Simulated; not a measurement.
# Co3Pd: one candidate structure

Aim: relax Co3Pd from this start, BiF3 (D0_3) type (Fm-3m, No. 225), and see where it ends.

Computed with an electronic-structure code (DFT PBE, scalar-relativistic, plane waves, PAW, unless a step's input says otherwise).

1 further run of the same task is left out (it didn't finish).

### 1 The structure to begin with

It takes space group Fm-3m (No. 225, cubic). Conventional cell: a = 5.873 Å, b = 5.873 Å, c = 5.873 Å, α = 90.00°, β = 90.00°, γ = 90.00°. Co (site symmetry m-3m) has 8 Co at 2.54 Å as nearest neighbours. Co (site symmetry -43m) is surrounded by 4 Co at 2.54 Å and 4 Pd at 2.54 Å. Pd (site symmetry m-3m) is surrounded by 8 Co at 2.54 Å.

Structure file:

```
CELL_PARAMETERS angstrom
0.00000 2.93672 2.93672
2.93672 0.00000 2.93672
2.93672 2.93672 0.00000
ATOMIC_POSITIONS crystal
Co 0.50000 0.50000 0.50000
Co 0.25000 0.25000 0.25000
Co 0.75000 0.75000 0.75000
Pd 0.00000 0.00000 0.00000
```

### 2 Probe: one point at the start

input.yaml

```yaml
crystal:
  lattice:
    - [0.0, 2.9367196321, 2.9367196321]
    - [2.9367196321, 0.0, 2.9367196321]
    - [2.9367196321, 2.9367196321, 0.0]
  atoms:
    - { symbol: Co, position: [0.5, 0.5, 0.5], spin: 3.0 }
    - { symbol: Co, position: [0.25, 0.25, 0.25], spin: 3.0 }
    - { symbol: Co, position: [0.75, 0.75, 0.75], spin: 3.0 }
    - { symbol: Pd, position: [0.0, 0.0, 0.0] }
basis:
  ecutwfc: 420
kpoints:
  mp_grid: { grid: [6, 6, 6] }
hamiltonian:
  xc: pbe
scf:
  occupations: { method: gaussian, width: 0.1 }
  lower_state_search: "off"
output:
  forces: true
  stress: true
  eigenvalues: true
  populations: true
magnetization:
  spin_polarized: true
```

On the command line:

```console
dft run input.yaml --threads 1 --pin off --max-ram 2560MiB --backend cpu --events-out ev --progress --plain --runs-dir out
```

What it wrote, cut to the lines that bear on the results:

```text
Warning: RAYON_NUM_THREADS=1 ignored (pool sized by the plan → 1); use --threads N
[...]
Pseudopotentials: kind: paw
Pseudopotential: Co, paw, valence charge 17, recommended cutoff 420 eV (normal), Co.paw
Pseudopotential: Pd, paw, valence charge 18, recommended cutoff 420 eV (normal), Pd.paw
Functional definition: PBE
[...]
Crystal: 4 atoms, lattice volume = 50.654 Å³
Basis set: ecut = 420 eV, 965 PW (Γ), exchange–correlation on 60×60×60 points (8 copies of the dense FFT grid, shifted against one another)
Bands: 47, of which v1, the nominal top of the filled ones, is band 35 counted from 1 (34 counted from 0)
Symmetry: 48 space group operations
Space group: Fm-3m (ITA 225), of the structure as read, at distance tolerance 3.7e-5 Å
Magnetic group: BNS 225.116 (UNI 1618), of the structure as read, at distance tolerance 3.7e-5 Å
k-points: 16 of 216
[...]
Starting moments: Σ|m| = 9 μB on 3 of 4 sites
[...]
SCF iter   1: F=—  HF=-22362.899665 eV  |F-HF|=—  |Δ(HF+E_count)|=         —  Δρ=4.87e-1 (↑2.25e-1 ↓4.87e-1)  dr2=2.43e2  dr2_m=2.84e1  M=1.700 μB ∫|m|=2.235 μB  β_m=0.30  ethr=3.10e-3  ⟨swp⟩=5.8  Hψ=5030  notcnv=0  defer=13
[...]
spin=Collinear: Kerker preconditioning applied to the charge; magnetization (m = ρ↑ − ρ↓) channel mixes plain (no charge-response kernel on spin).
[...]
spin-set hold released at iteration 6 (the charge has settled, or the pull on large starting moments outlasts its swing): the magnetisation degrees of freedom join the quasi-Newton model from the next iteration; the mixer history was flushed
[...]
SCF iter  20: F=-22350.572986 eV  HF=-22350.572986 eV  |F-HF|=2.62e-8  |Δ(HF+E_count)|=   1.75e-8  Δρ=6.26e-6 (↑2.51e-6 ↓6.26e-6)  dr2=2.93e-8  dr2_m=1.81e-9  M=5.782 μB ∫|m|=6.302 μB  ethr=1.45e-10  ⟨swp⟩=8.6  Hψ=6446  notcnv=0
[...]
SCF converged after 20 iterations
Magnetization: 5.7823 μB (37.3911 up, 31.6089 down)
Absolute magnetization: 6.3021 μB (∫|ρ↑−ρ↓|, with the PAW one-centre terms)
Spin contamination: 0.1437 ħ² per cell (⟨S²⟩ above its minimum at these occupations)
Per-site moments (μB) at R_I (Å): [(1.9673069399704293, 1.0491004446413246), (1.904009312314526, 1.0491004446413248), (1.9040093123145267, 1.0491004446413246), (0.24156599109653965, 1.0491004446413248)]
Free energy (F): -22350.572986 eV
[...]
E sigma→0 (E₀):  -22350.564661 eV
Entropy (-TS):   -0.016650 eV (-4.162 meV/atom)
Fermi energy:    17.928152 eV
[...]
--- Forces (eV/Å), atoms counted from 1 ---
  atom   1  Co     0.00000000    -0.00000000     0.00000000
  atom   2  Co     0.00000000    -0.00000000    -0.00000000
  atom   3  Co    -0.00000000     0.00000000    -0.00000000
  atom   4  Pd    -0.00000000     0.00000000     0.00000000
[...]
--- Stress (GPa, compression-positive) ---
       -3.835001      -0.000000       0.000000
       -0.000000      -3.835001       0.000000
        0.000000      -0.000000      -3.835001
  P = ⅓ Tr σ = -3.8350 GPa (-38.350 kbar)
--- Band table (eV; the first three rows and the last of 32) ---
[...]
--- Löwdin populations: 4 sites ---
  site symbol       q [e]    m [muB]
     0     Co     16.7334     1.9292
     1     Co     16.8946     1.9047
     2     Co     16.8946     1.9047
     3     Pd     17.3156     0.2959
  spilling = 0.016837 (of n_electrons = 69.000000)
```

Wall time 10 s (1 thread of Arm Neoverse V1, shared host); peak memory 0.35 GiB.

Per atom:

```
atom  moment in the atom's sphere (μB)  Löwdin electrons
 Co1                              1.97             16.73
 Co2                              1.90             16.89
 Co3                              1.90             16.89
 Pd4                              0.24             17.32
```

The Löwdin counts miss 1.16 of the 69 electrons, which the atomic orbitals do not span, so they are no charges.

Read-out: pressure -3.8 GPa, largest force 0.00 eV/Å, gap on this mesh none (metal). The gap decides the next run's mesh: 14×14×14 points.

### 3 Full relaxation

input.yaml

```yaml
crystal:
  lattice:
    - [0.0, 2.9367196321, 2.9367196321]
    - [2.9367196321, 0.0, 2.9367196321]
    - [2.9367196321, 2.9367196321, 0.0]
  atoms:
    - { symbol: Co, position: [0.5, 0.5, 0.5], spin: 2.16 }
    - { symbol: Co, position: [0.25, 0.25, 0.25], spin: 2.09 }
    - { symbol: Co, position: [0.75, 0.75, 0.75], spin: 2.09 }
    - { symbol: Pd, position: [0.0, 0.0, 0.0], spin: 0.27 }
basis:
  ecutwfc: 420
kpoints:
  mp_grid: { grid: [14, 14, 14] }
hamiltonian:
  xc: pbe
scf:
  occupations: { method: gaussian, width: 0.1 }
output:
  forces: true
  stress: true
  eigenvalues: true
  populations: true
magnetization:
  spin_polarized: true
relax:
  adjacent_minimum: "off"
  f_tol: 0.01
  max_steps: 80
  cell: { stress_tol: 0.05 }
```

On the command line:

```console
dft run input.yaml --threads 1 --pin off --max-ram 2560MiB --backend cpu --events-out ev --progress --plain --runs-dir out
```

What it wrote:

```text
Warning: RAYON_NUM_THREADS=1 ignored (pool sized by the plan → 1); use --threads N
Engine: dft, aarch64-unknown-linux-gnu
[... 4 set-up lines as earlier in the session ...]
  parameter kappa = 0.804
  parameter beta = 0.06672455060314922
  exchange = pbe_x(kappa = kappa, mu = beta*pi^2/3)
  correlation = pbe_c(beta = beta)
Crystal: 4 atoms, lattice volume = 50.654 Å³
Basis set: ecut = 420 eV, 965 PW (Γ), exchange–correlation on 60×60×60 points (8 copies of the dense FFT grid, shifted against one another)
Bands: 46, of which v1, the nominal top of the filled ones, is band 35 counted from 1 (34 counted from 0)
[... 2 set-up lines as earlier in the session ...]
Magnetic group: BNS 225.116 (UNI 1618), of the structure as read, at distance tolerance 3.7e-5 Å
k-points: 104 of 2744
Non-local potential: Co, projectors of the file, l = 0: 3, l = 1: 2, l = 2: 3, l = 3: 1
Non-local potential: Pd, projectors of the file, l = 0: 2, l = 1: 2, l = 2: 2, l = 3: 1
PAW form: soft (Blöchl's): semilocal exchange-correlation on the pseudo side does not see the compensation charge
PAW one-centre angular grid: Co, 590 points (default); XC on 64 Gauss nodes
PAW one-centre angular grid: Pd, 590 points (default); XC on 64 Gauss nodes
Initial density: superposition of atomic densities (chi_scale 0.1, normalization cell)
Starting moments: Σ|m| = 6.61 μB on 4 of 4 sites
Initial wavefunctions: pseudopotential atomic-orbital guess
Functional: x = pbe(κ = 0.804, μ = 0.2195149727645171), c = pbe(β = 0.06672455060314922)
SCF iter   1: F=—  HF=-22351.626622 eV  |F-HF|=—  |Δ(HF+E_count)|=         —  Δρ=1.39e-1 (↑1.01e-1 ↓1.39e-1)  dr2=4.67e1  dr2_m=2.62e-1  M=6.089 μB ∫|m|=6.251 μB  β_m=0.30  ethr=3.10e-3  ⟨swp⟩=5.9  Hψ=31711  notcnv=0  defer=81
Mixer restart at iter 1: flushing history
preconditioner: auto → Kerker (q_TF=auto, 2.873 Å⁻¹)  [metal: Δε(μ)=0.001 eV  Ē_g=8.404 eV  σ=0.100 eV  W_gap=0.01  n_scr=14 (ndim 8)  ℏωp=31.7 eV  f_vac=0.000  D(μ)=7.66/eV (n_scr^D=112)]
spin=Collinear: Kerker preconditioning applied to the charge; magnetization (m = ρ↑ − ρ↓) channel mixes plain (no charge-response kernel on spin).
SCF iter   2: F=—  HF=-22350.168103 eV  |F-HF|=—  |Δ(HF+E_count)|=    1.46e0  Δρ=4.69e-2 (↑2.78e-2 ↓4.69e-2)  dr2=3.08e0  dr2_m=1.37e-1  M=6.101 μB ∫|m|=6.360 μB  β_m=0.34  ethr=3.10e-3  ⟨swp⟩=3.0  Hψ=19631  notcnv=0  defer=813
SCF iter   3: F=—  HF=-22350.149234 eV  |F-HF|=—  |Δ(HF+E_count)|=   1.89e-2  Δρ=2.16e-2 (↑1.90e-2 ↓2.16e-2)  dr2=6.03e-1  dr2_m=7.36e-2  M=5.964 μB ∫|m|=6.326 μB  β_m=0.42  ethr=3.10e-3  ⟨swp⟩=2.0  Hψ=11920  notcnv=0  defer=828
SCF iter   4: F=—  HF=-22350.498188 eV  |F-HF|=—  |Δ(HF+E_count)|=   3.49e-1  Δρ=1.15e-2 (↑9.54e-3 ↓1.15e-2)  dr2=1.52e-1  dr2_m=1.54e-2  M=5.864 μB ∫|m|=6.312 μB  β_m=0.57  ethr=8.74e-4  ⟨swp⟩=2.0  Hψ=12471  notcnv=0  defer=829
SCF iter   5: F=—  HF=-22350.583922 eV  |F-HF|=—  |Δ(HF+E_count)|=         —  Δρ=6.13e-3 (↑3.16e-3 ↓6.13e-3)  dr2=4.53e-2  dr2_m=4.09e-3  M=5.741 μB ∫|m|=6.274 μB  β_m=0.57  ethr=2.21e-4  ⟨swp⟩=2.0  Hψ=15825  notcnv=0  defer=831
Mixer restart at iter 5: flushing history
SCF iter   6: F=—  HF=-22350.574751 eV  |F-HF|=—  |Δ(HF+E_count)|=   9.17e-3  Δρ=3.63e-3 (↑3.12e-3 ↓3.63e-3)  dr2=8.26e-3  dr2_m=1.11e-3  M=5.753 μB ∫|m|=6.294 μB  β_m=0.59  ethr=6.56e-5  ⟨swp⟩=2.0  Hψ=12636  notcnv=0  defer=831
SCF iter   7: F=—  HF=-22350.577620 eV  |F-HF|=—  |Δ(HF+E_count)|=   2.87e-3  Δρ=1.55e-3 (↑1.55e-3 ↓1.54e-3)  dr2=2.24e-3  dr2_m=4.64e-4  M=5.756 μB ∫|m|=6.302 μB  β_m=0.69  ethr=1.20e-5  ⟨swp⟩=2.0  Hψ=17022  notcnv=0  defer=831
SCF iter   8: F=—  HF=-22350.579459 eV  |F-HF|=—  |Δ(HF+E_count)|=   1.84e-3  Δρ=2.37e-3 (↑1.02e-3 ↓2.37e-3)  dr2=2.89e-3  dr2_m=3.19e-4  M=5.765 μB ∫|m|=6.315 μB  β_m=0.84  ethr=3.25e-6  ⟨swp⟩=2.0  Hψ=14971  notcnv=0  defer=831
SCF iter   9: F=—  HF=-22350.579949 eV  |F-HF|=—  |Δ(HF+E_count)|=   4.90e-4  Δρ=1.55e-3 (↑1.00e-3 ↓1.55e-3)  dr2=1.84e-3  dr2_m=8.10e-5  M=5.766 μB ∫|m|=6.318 μB  β_m=0.67  ethr=3.25e-6  ⟨swp⟩=1.8  Hψ=11361  notcnv=0  defer=831
SCF iter  10: F=—  HF=-22350.580050 eV  |F-HF|=—  |Δ(HF+E_count)|=   1.01e-4  Δρ=3.75e-4 (↑2.25e-4 ↓3.75e-4)  dr2=1.21e-4  dr2_m=6.70e-6  M=5.766 μB ∫|m|=6.319 μB  β_m=0.63  ethr=2.67e-6  ⟨swp⟩=2.0  Hψ=12611  notcnv=0  defer=831
SCF iter  11: F=—  HF=-22350.580063 eV  |F-HF|=—  |Δ(HF+E_count)|=   1.26e-5  Δρ=1.34e-4 (↑8.34e-5 ↓1.34e-4)  dr2=1.40e-5  dr2_m=9.40e-7  M=5.766 μB ∫|m|=6.320 μB  β_m=0.82  ethr=1.75e-7  ⟨swp⟩=2.0  Hψ=14105  notcnv=0  defer=831
SCF iter  12: F=—  HF=-22350.580062 eV  |F-HF|=—  |Δ(HF+E_count)|=   6.25e-7  Δρ=4.93e-5 (↑2.93e-5 ↓4.93e-5)  dr2=1.94e-6  dr2_m=1.67e-7  M=5.766 μB ∫|m|=6.320 μB  β_m=0.90  ethr=2.03e-8  ⟨swp⟩=2.2  Hψ=12518  notcnv=0  defer=831
SCF iter  13: F=—  HF=-22350.580062 eV  |F-HF|=—  |Δ(HF+E_count)|=   5.28e-8  Δρ=3.16e-5 (↑6.32e-6 ↓3.16e-5)  dr2=4.64e-7  dr2_m=9.10e-8  M=5.766 μB ∫|m|=6.320 μB  β_m=0.95  ethr=2.81e-9  ⟨swp⟩=2.0  Hψ=13243  notcnv=0  defer=831
SCF iter  14: F=—  HF=-22350.580062 eV  |F-HF|=—  |Δ(HF+E_count)|=   7.29e-8  Δρ=2.57e-5 (↑8.20e-6 ↓2.57e-5)  dr2=4.39e-7  dr2_m=3.91e-8  M=5.766 μB ∫|m|=6.320 μB  β_m=0.98  ethr=6.72e-10  ⟨swp⟩=1.0  Hψ=9568  notcnv=0  defer=831
SCF iter  15: F=—  HF=-22350.580062 eV  |F-HF|=—  |Δ(HF+E_count)|=   2.08e-8  Δρ=4.99e-6 (↑1.53e-6 ↓4.99e-6)  dr2=2.00e-8  dr2_m=1.70e-9  M=5.766 μB ∫|m|=6.320 μB  β_m=0.99  ethr=6.36e-10  ⟨swp⟩=1.8  Hψ=10491  notcnv=0  defer=831
SCF iter  16: F=-22350.580062 eV  HF=-22350.580062 eV  |F-HF|=1.26e-8  |Δ(HF+E_count)|=  9.20e-10  Δρ=4.75e-6 (↑9.81e-7 ↓4.75e-6)  dr2=1.41e-8  dr2_m=1.74e-9  M=5.766 μB ∫|m|=6.320 μB  ethr=2.90e-11  ⟨swp⟩=7.9  Hψ=39824  notcnv=0
SCF 1 converged in 16 iterations: F = -22350.580062 eV  dr2 = 1.41e-8
relax step   1: F+E_penalty+E_count = -22350.58006205 eV  Δ(F+E_penalty+E_count) = +0.000e0 eV  max|allowed force component| = 1.735e-17 eV/Å  Δτ_max = 0.0000 Å  P = -3.894 GPa  Ω = 50.654 Å³  (16 SCF iters, dr2 threshold 1.00e-7 eV, accepted)
[... 19 lines left out ...]
relax step   2: F+E_penalty+E_count = -22350.59433775 eV  Δ(F+E_penalty+E_count) = -1.428e-2 eV  max|allowed force component| = 8.674e-17 eV/Å  Δτ_max = 0.0000 Å  P = -0.673 GPa  Ω = 49.723 Å³  energy of the carried Pulay correction = +8.359e-4 eV  (10 SCF iters, dr2 threshold 4.00e-7 eV, accepted)
[... 12 lines left out ...]
relax step   3: F+E_penalty+E_count = -22350.59489413 eV  Δ(F+E_penalty+E_count) = -5.564e-4 eV  max|allowed force component| = 8.211e-17 eV/Å  Δτ_max = 0.0000 Å  P = +0.028 GPa  Ω = 49.533 Å³  energy of the carried Pulay correction = +1.009e-3 eV  (8 SCF iters, dr2 threshold 4.00e-7 eV, accepted)
[... 14 lines left out ...]
relax step   4: F+E_penalty+E_count = -22350.59394321 eV  Δ(F+E_penalty+E_count) = +9.509e-4 eV  max|allowed force component| = 6.014e-17 eV/Å  Δτ_max = 0.0000 Å  P = +0.024 GPa  Ω = 49.533 Å³  stress off target by 2.36e-2 GPa  SCF on the basis re-selected at this cell (its energy is not comparable with the rows above)  (10 SCF iters)
basis re-selected at this cell: Δ(F+E_penalty+E_count) = +9.509e-4 eV, ΔP = -0.004 GPa vs the last step (what re-selecting the basis moved, of the pressure what is left beyond the Pulay correction that the steps carried, after the strain that the cell walked since its last selection, with what the two solves' SCF thresholds leave and, on support functions, any second-order correction that the steps lacked; it is no measure of the basis error at this ecutwfc). This SCF's stress stands 2.36e-2 GPa from its target on what of the cell is left free (relax.cell.stress_tol is 5.00e-2 GPa) and its largest allowed force component is 6.01e-17 eV/Å (relax.f_tol is 1.00e-2 eV/Å): within both
SCF converged after 10 iterations
Magnetization: 5.7213 μB (37.3606 up, 31.6394 down)
Absolute magnetization: 6.2568 μB (∫|ρ↑−ρ↓|, with the PAW one-centre terms)
Spin contamination: 0.1508 ħ² per cell (⟨S²⟩ above its minimum at these occupations)
Per-site moments (μB) at R_I (Å): [(1.9496530409951134, 1.0412998642359754), (1.8874096658248112, 1.0412998642359759), (1.8874096658248105, 1.0412998642359754), (0.23894356771107497, 1.0412998642359759)]
Free energy (F): -22350.593943 eV
Harris-Foulkes:  -22350.593943 eV  (|F-HF|=2.91e-11)
Internal energy: -22350.574578 eV  (E = F + TS)
E sigma→0 (E₀):  -22350.584260 eV
Entropy (-TS):   -0.019366 eV (-4.841 meV/atom)
Fermi energy:    18.417221 eV
--- Per-component energies (eV) ---
  E_band       = -928.417664
  E_kinetic    = 1866.904339
  E_local      = -10559.380170  (includes V_loc(G=0)·N_el)
  E_nonlocal   = 1585.192393
  E_hartree    = 4400.277297
  E_xc         = -643.300336
  E_vxc        = -823.938839  (∫ρ·V_xc dr)
  E_paw        = -8297.718012  (= ΣΔE_a)
  E_vpaw       = -1797.750677  (= ΣTr[D̂ρ^β])
  E_aug_tail   = 0.000396  (compensation charges beyond the density's cutoff)
  E_ewald      = -10702.550484
  E_smearing   = -0.019366  (= −TS)
  E_closure    = -0.000000  (closes the sum)
  Σ components = -22350.593943   (vs F -22350.593943, Δ=0.00e0)
--- Forces (eV/Å), atoms counted from 1 ---
  atom   1  Co     0.00000000    -0.00000000    -0.00000000
  atom   2  Co    -0.00000000     0.00000000     0.00000000
  atom   3  Co     0.00000000    -0.00000000    -0.00000000
  atom   4  Pd    -0.00000000     0.00000000     0.00000000
  max |Σ_I F_I| component: 1.85e-17 eV/Å
--- Stress (GPa, compression-positive) ---
        0.023573       0.000000       0.000000
        0.000000       0.023573       0.000000
       -0.000000       0.000000       0.023573
  P = ⅓ Tr σ = 0.0236 GPa (0.236 kbar)
--- Band table (eV; the first three rows and the last of 208) ---
  k-point 0 ↑: bands = ["-78.1172", "-77.8144", "-77.8098", "-66.4373", "-41.3750", "-41.3750", "-41.3750", "-41.0898", "-41.0898", "-41.0898", "-41.0577", "-41.0577", "-41.0577", "-32.1705", "-32.1705", "-32.1705", "9.7953", "13.0568", "13.0568", "14.0021", "14.0021", "14.0021", "14.9744", "14.9744", "14.9744", "15.4213", "15.4213", "15.4213", "16.3871", "16.3871", "16.7101", "16.7101", "17.0124", "17.0124", "17.6033", "17.6033", "17.6033", "25.6994", "25.6994", "25.6994", "26.5388", "26.7364", "26.7364", "26.7364", "27.6189", "27.6189"]
[... 3 lines left out ...]
--- Relaxed structure (3 steps of the walk, 3 accepted, 1 SCFs on fresh bases) ---
  F+E_penalty+E_count = -22350.59394321 eV   max|allowed force component| = 6.014e-17 eV/Å   (the final SCF, on the basis selected at the relaxed cell)
  cell:  # Å, volume = 49.5329 Å³
    - [4.0762976263164716e-34, 2.914883669933389, 2.914883669933389]
    - [2.914883669933389, -1.5604576850742742e-34, 2.914883669933389]
    - [2.914883669933389, 2.914883669933389, -1.0509204817847153e-34]
  atoms:
    - { symbol: Co, position: [0.5, 0.5, 0.5] }
    - { symbol: Co, position: [0.25, 0.25, 0.25] }
    - { symbol: Co, position: [0.7499999999999999, 0.7499999999999999, 0.7499999999999999] }
    - { symbol: Pd, position: [1.5938501955005912e-34, -9.843653657989043e-35, -1.0332322263239136e-34] }
--- Löwdin populations: 4 sites ---
  site symbol       q [e]    m [muB]
     0     Co     16.7336     1.9142
     1     Co     16.8972     1.8903
     2     Co     16.8972     1.8903
     3     Pd     17.3097     0.2974
  spilling = 0.016845 (of n_electrons = 69.000000)
```

It took 3 min on 1 thread of Arm Neoverse V1, shared host; peak memory 0.63 GiB.

Relaxation path:

```csv
step,energy from step 1 (eV/cell),largest force component (eV/Å),pressure (GPa),volume (Å³)
1,0.0000,0.0000,-3.89,50.65
2,-0.0143,0.0000,-0.67,49.72
3,-0.0148,0.0000,0.03,49.53
4,-0.0139,0.0000,0.02,49.53
```

Step 1 is the start. Step 4 repeats the geometry before it on a plane-wave basis chosen anew for that cell, so its energy need not be comparable with the rows above.

Lengths and angles in the start's conventional setting:

|  | before | after | change |
| --- | --- | --- | --- |
| a (Å) | 5.873 | 5.830 | -0.7 % |
| b (Å) | 5.873 | 5.830 | -0.7 % |
| c (Å) | 5.873 | 5.830 | -0.7 % |
| volume (Å³/atom) | 12.66 | 12.38 | -2.2 % |
| shortest distance (Å) | 2.543 | 2.524 | -0.7 % |
| space group (0.01 Å) | Fm-3m | Fm-3m | same |

The run keeps the 48 symmetry operations of the start, so it could not have lowered the symmetry.

Site by site:

```
atom  moment in the atom's sphere (μB)  Löwdin electrons
 Co1                              1.95             16.73
 Co2                              1.89             16.90
 Co3                              1.89             16.90
 Pd4                              0.24             17.31
```

The Löwdin counts miss 1.16 of the 69 electrons, which the atomic orbitals do not span, so they are no charges.

### 4 Results

Formation energies count from the elements, computed with the same settings in runs not shown here.

| quantity | value |
| --- | --- |
| cell (conventional) | a = 5.830 Å, b = 5.830 Å, c = 5.830 Å, α = 90.00°, β = 90.00°, γ = 90.00° |
| space group | Fm-3m (No. 225) |
| volume | 12.38 Å³/atom |
| gap on the mesh | none (metal) |
| formation energy from the elements | +0.181 eV/atom |
| largest moment | 1.95 μB |

What this shows: The space group stayed Fm-3m, and from the first guess the volume went from 12.66 to 12.38 Å³/atom. The formation energy of +0.18 eV/atom is positive, so the elements lie lower than this structure; another structure of the compound can lie lower.
